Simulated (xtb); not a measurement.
# A workflow on SiHBrF (SMILES F[SiH]Br)

We compute a geometry optimisation (GFN2-xTB), then the harmonic vibrations, then vibrational wavenumbers of SiHBrF. 

Program for the calculation: xtb 6.7.1 later snapshot.

### Step 1. Starting point

The species is SiHBrF (4 atoms), meant as a doublet with charge 0. As SMILES, `F[SiH]Br`. The shape is that of a PBE0-D4/def2-TZVP optimisation. The run starts from this shape.

Bond lengths: F1–Si2 1.596 Å, Si2–Br3 2.211 Å, Si2–H4 1.491 Å. Angles: F1–Si2–Br3 108.9°, F1–Si2–H4 107.1°, Br3–Si2–H4 108.5°.

### Step 2. A geometry optimisation at GFN2-xTB (ALPB dioxane) (run 1)

The input, struc.tmol:

```
$coord
     -2.036179899284     -0.539327835968      2.037691680184  f
     -0.547642630917     -0.481313243942     -0.585437153409  si
      3.500150728032     -1.216416706422      0.139272815385  br
     -0.811448397914      2.122918328405     -1.629888782490  h
$end
```

The run is started by

```
$ xtb struc.tmol --opt vtight -c 0 --uhf 1 --gfn2 --alpb dioxane | tee out.txt
```

Output:

```text
* xtb version 6.7.1
[...]
      * Solvation model:               ALPB
        Solvent                        dioxane
[...]
        Solvent mass                       8.8110E+01 g/mol
[...]
          :  # basis functions                  25          :
[...]
          :  # electrons                        19          :
[...]
          :  Hamiltonian                  GFN2-xTB          :
[...]
          :  net charge                          0          :
          :  unpaired electrons                  1          :
[...]
   *** convergence criteria satisfied after 15 iterations ***
[...]
   *** GEOMETRY OPTIMIZATION CONVERGED AFTER 9 ITERATIONS ***
[...]
   *** convergence criteria satisfied after 3 iterations ***
[...]
         ::                     SUMMARY                     ::
         :::::::::::::::::::::::::::::::::::::::::::::::::::::
         :: total energy             -11.103006813658 Eh    ::
         :: w/o Gsasa/hb/shift       -11.102905760057 Eh    ::
         :: gradient norm              0.000052569646 Eh/a0 ::
         :: HOMO-LUMO gap              3.564689403562 eV    ::
         ::.................................................::
         :: SCC energy               -11.131117259088 Eh    ::
         :: -> isotropic ES            0.030583972618 Eh    ::
         :: -> anisotropic ES         -0.000500484791 Eh    ::
         :: -> anisotropic XC         -0.006536798772 Eh    ::
         :: -> dispersion             -0.002149214554 Eh    ::
         :: -> Gsolv                  -0.004020737232 Eh    ::
         ::    -> Gelec               -0.003919683632 Eh    ::
         ::    -> Gsasa               -0.002869067409 Eh    ::
         ::    -> Ghb                 -0.000003094169 Eh    ::
         ::    -> Gshift               0.002771107977 Eh    ::
[...]
        10        1.0000           -0.3415177              -9.2932 (HOMO)
        11                         -0.2105178              -5.7285 (LUMO)
[...]
     #   Z          covCN         q      C6AA      α(0)
     1   9          0.706    -0.281    12.114     4.110
     2  14          2.455     0.526   174.734    28.898
     3  35          0.828    -0.232   191.247    22.297
     4   1          0.923    -0.013     3.295     2.839
[...]
     #   Z sym  total        # sym  WBO       # sym  WBO       # sym  WBO
 ---------------------------------------------------------------------------
     1   9      1.186 --     2      1.102
     2  14      3.126 --     3      1.150     1      1.102     4      0.874
     3  35      1.266 --     2      1.150
     4   1      0.993 --     2      0.874
 ---------------------------------------------------------------------------
[...]
molecular dipole:
                 x           y           z       tot (Debye)
 q only:       -0.540       0.162      -0.966
   full:       -1.262       0.531      -0.902       4.168
molecular quadrupole (traceless):
[...]
          | TOTAL ENERGY              -11.103006813658 Eh   |
          | GRADIENT NORM               0.000052569646 Eh/α |
          | HOMO-LUMO GAP               3.564689403562 eV   |
           -------------------------------------------------
[...]
```

Standard error:

```text
normal termination of xtb
```

Wall time 0.033 s (1 thread of Arm Neoverse V2, shared host).

The path in brief:

```
step  energy from the first frame kept (eV)
   0                                 0.0000
   1                                -0.0342
   2                                -0.0365
   3                                -0.0426
   4                                -0.0433
   5                                -0.0436
   6                                -0.0436
   7                                -0.0436
   8                                -0.0436
```

After the run. Bond lengths: F1–Si2 1.619 Å, Si2–Br3 2.229 Å, Si2–H4 1.446 Å. Angles: F1–Si2–Br3 103.8°, F1–Si2–H4 103.9°, Br3–Si2–H4 111.6°.

### Step 3. The harmonic vibrations at GFN2-xTB (ALPB dioxane) (run 2)

The input, coord:

```
$coord
     -1.940295195721     -0.502648251889      2.021383343728  f
     -0.547491452827     -0.461376633327     -0.702241125172  si
      3.485032919035     -1.254815941274      0.217186223503  br
     -0.892366470571      2.104701368563     -1.574689882389  h
$end
```

The run is started by

```
$ xtb coord --hess -u 1 --alpb dioxane -P 1 > run.log
```

Output, cut to the lines that bear on the results:

```text
* xtb version 6.7.1
[...]
      * Solvation model:               ALPB
        Solvent                        dioxane
[...]
        Solvent mass                       8.8110E+01 g/mol
[...]
          :  # basis functions                  25          :
[...]
          :  # electrons                        19          :
[...]
          :  Hamiltonian                  GFN2-xTB          :
[...]
          :  net charge                          0          :
          :  unpaired electrons                  1          :
[...]
   *** convergence criteria satisfied after 16 iterations ***
[...]
         ::                     SUMMARY                     ::
         :::::::::::::::::::::::::::::::::::::::::::::::::::::
         :: total energy             -11.103006813494 Eh    ::
         :: w/o Gsasa/hb/shift       -11.102905756016 Eh    ::
         :: gradient norm              0.000053461856 Eh/a0 ::
         :: HOMO-LUMO gap              3.564685374467 eV    ::
         ::.................................................::
         :: SCC energy               -11.131116814895 Eh    ::
         :: -> isotropic ES            0.030584553705 Eh    ::
         :: -> anisotropic ES         -0.000500358644 Eh    ::
         :: -> anisotropic XC         -0.006535807745 Eh    ::
         :: -> dispersion             -0.002149208105 Eh    ::
         :: -> Gsolv                  -0.004020819649 Eh    ::
         ::    -> Gelec               -0.003919762171 Eh    ::
         ::    -> Gsasa               -0.002869072813 Eh    ::
         ::    -> Ghb                 -0.000003092643 Eh    ::
         ::    -> Gshift               0.002771107977 Eh    ::
[...]
        10        1.0000           -0.3415183              -9.2932 (HOMO)
        11                         -0.2105185              -5.7285 (LUMO)
[...]
molecular dipole:
                 x           y           z       tot (Debye)
 q only:       -0.540       0.162      -0.966
   full:       -1.262       0.531      -0.902       4.168
molecular quadrupole (traceless):
[...]
          | TOTAL ENERGY              -11.103006813469 Eh   |
          | TOTAL ENTHALPY            -11.086875742880 Eh   |
          | TOTAL FREE ENERGY         -11.120429770988 Eh   |
          | GRADIENT NORM               0.000053630887 Eh/α |
[...]
```

Standard error:

```text
normal termination of xtb
```

It also wrote vibspectrum:

```text
$vibrational spectrum
#  mode     symmetry     wave number   IR intensity    selection rules
#                         cm**(-1)      (km*mol⁻¹)        IR
     1                      -0.00         0.00000          -
     2                       0.00         0.00000          -
     3                       0.00         0.00000          -
     4                       0.00         0.00000          -
     5                       0.00         0.00000          -
     6                       0.00         0.00000          -
     7        a            166.00        18.94310         YES
     8        a            386.18        22.96825         YES
     9        a            516.72        89.84062         YES
    10        a            591.25       103.55371         YES
    11        a            770.43       237.04984         YES
    12        a           2376.33       219.74699         YES
$end
```

It took 0.054 s on 1 thread of Arm Neoverse V2, shared host.

### Step 4. The harmonic vibrations at GFN2-xTB (ALPB dioxane) (run 3)

The input, xcontrol:

```
$thermo
   temp=50.0,100.0,200.0,300.0,400.0,500.0
   sthr=100
$end
```

coord is that of step 3.

The run is started by

```
$ xtb coord -c 0 -u 1 --hess --alpb dioxane --input xcontrol --gfn 2 | tee xtb.out
```

Output, cut to the lines that bear on the results:

```text
* xtb version 6.7.1
[...]
      * Solvation model:               ALPB
        Solvent                        dioxane
[...]
        Solvent mass                       8.8110E+01 g/mol
[...]
          :  # basis functions                  25          :
[...]
          :  # electrons                        19          :
[...]
          :  Hamiltonian                  GFN2-xTB          :
[...]
          :  net charge                          0          :
          :  unpaired electrons                  1          :
[...]
   *** convergence criteria satisfied after 16 iterations ***
[...]
         ::                     SUMMARY                     ::
         :::::::::::::::::::::::::::::::::::::::::::::::::::::
         :: total energy             -11.103006813494 Eh    ::
         :: w/o Gsasa/hb/shift       -11.102905756016 Eh    ::
         :: gradient norm              0.000053461856 Eh/a0 ::
         :: HOMO-LUMO gap              3.564685374467 eV    ::
         ::.................................................::
         :: SCC energy               -11.131116814895 Eh    ::
         :: -> isotropic ES            0.030584553705 Eh    ::
         :: -> anisotropic ES         -0.000500358644 Eh    ::
         :: -> anisotropic XC         -0.006535807745 Eh    ::
         :: -> dispersion             -0.002149208105 Eh    ::
         :: -> Gsolv                  -0.004020819649 Eh    ::
         ::    -> Gelec               -0.003919762171 Eh    ::
         ::    -> Gsasa               -0.002869072813 Eh    ::
         ::    -> Ghb                 -0.000003092643 Eh    ::
         ::    -> Gshift               0.002771107977 Eh    ::
[...]
        10        1.0000           -0.3415183              -9.2932 (HOMO)
        11                         -0.2105185              -5.7285 (LUMO)
[...]
molecular dipole:
                 x           y           z       tot (Debye)
 q only:       -0.540       0.162      -0.966
   full:       -1.262       0.531      -0.902       4.168
molecular quadrupole (traceless):
[...]
          | TOTAL ENERGY              -11.103006813469 Eh   |
          | TOTAL ENTHALPY            -11.081894027301 Eh   |
          | TOTAL FREE ENERGY         -11.144453626657 Eh   |
          | GRADIENT NORM               0.000053630887 Eh/α |
[...]
```

Standard error:

```text
normal termination of xtb
```

It also wrote vibspectrum:

```text
$vibrational spectrum
#  mode     symmetry     wave number   IR intensity    selection rules
#                         cm**(-1)      (km*mol⁻¹)        IR
     1                      -0.00         0.00000          -
     2                       0.00         0.00000          -
     3                       0.00         0.00000          -
     4                       0.00         0.00000          -
     5                       0.00         0.00000          -
     6                       0.00         0.00000          -
     7        a            166.00        18.94310         YES
     8        a            386.18        22.96825         YES
     9        a            516.72        89.84062         YES
    10        a            591.25       103.55371         YES
    11        a            770.43       237.04984         YES
    12        a           2376.33       219.74699         YES
$end
```

Wall time 0.054 s (1 thread of Arm Neoverse V2, shared host).

### Step 5. Outcome

| quantity | value |
| --- | --- |
| run 1, GFN2-xTB: total energy at the end | -11.10301 Eh |
| run 1, GFN2-xTB: dipole moment | 4.17 D |
| run 1, GFN2-xTB: HOMO energy (partly filled) | -9.29 eV |
| run 1, GFN2-xTB: LUMO energy | -5.73 eV |
| run 1, GFN2-xTB: dispersion energy | -5.64 kJ/mol |
| run 1, GFN2-xTB: solvent term in the energy | -10.6 kJ/mol |
| run 1, GFN2-xTB: mean polarisability (D4 model) | 58.1 bohr³ |
| run 2, GFN2-xTB: lowest harmonic wavenumber | 166 cm⁻¹ |
| run 2, GFN2-xTB: highest harmonic wavenumber | 2376 cm⁻¹ |
| run 2, GFN2-xTB: zero-point energy | 28.8 kJ/mol |

**Reading.** The optimisation (run 1, GFN2-xTB) took 9 steps and changed the energy by -0.044 eV. All 6 modes (run 2, GFN2-xTB) are real, so the shape is a minimum at this level. All 6 modes (run 3, GFN2-xTB) are real, so the shape is a minimum at this level. Mulliken charges (run 3, GFN2-xTB) run from -0.28 on F1 to +0.53 on Si2.
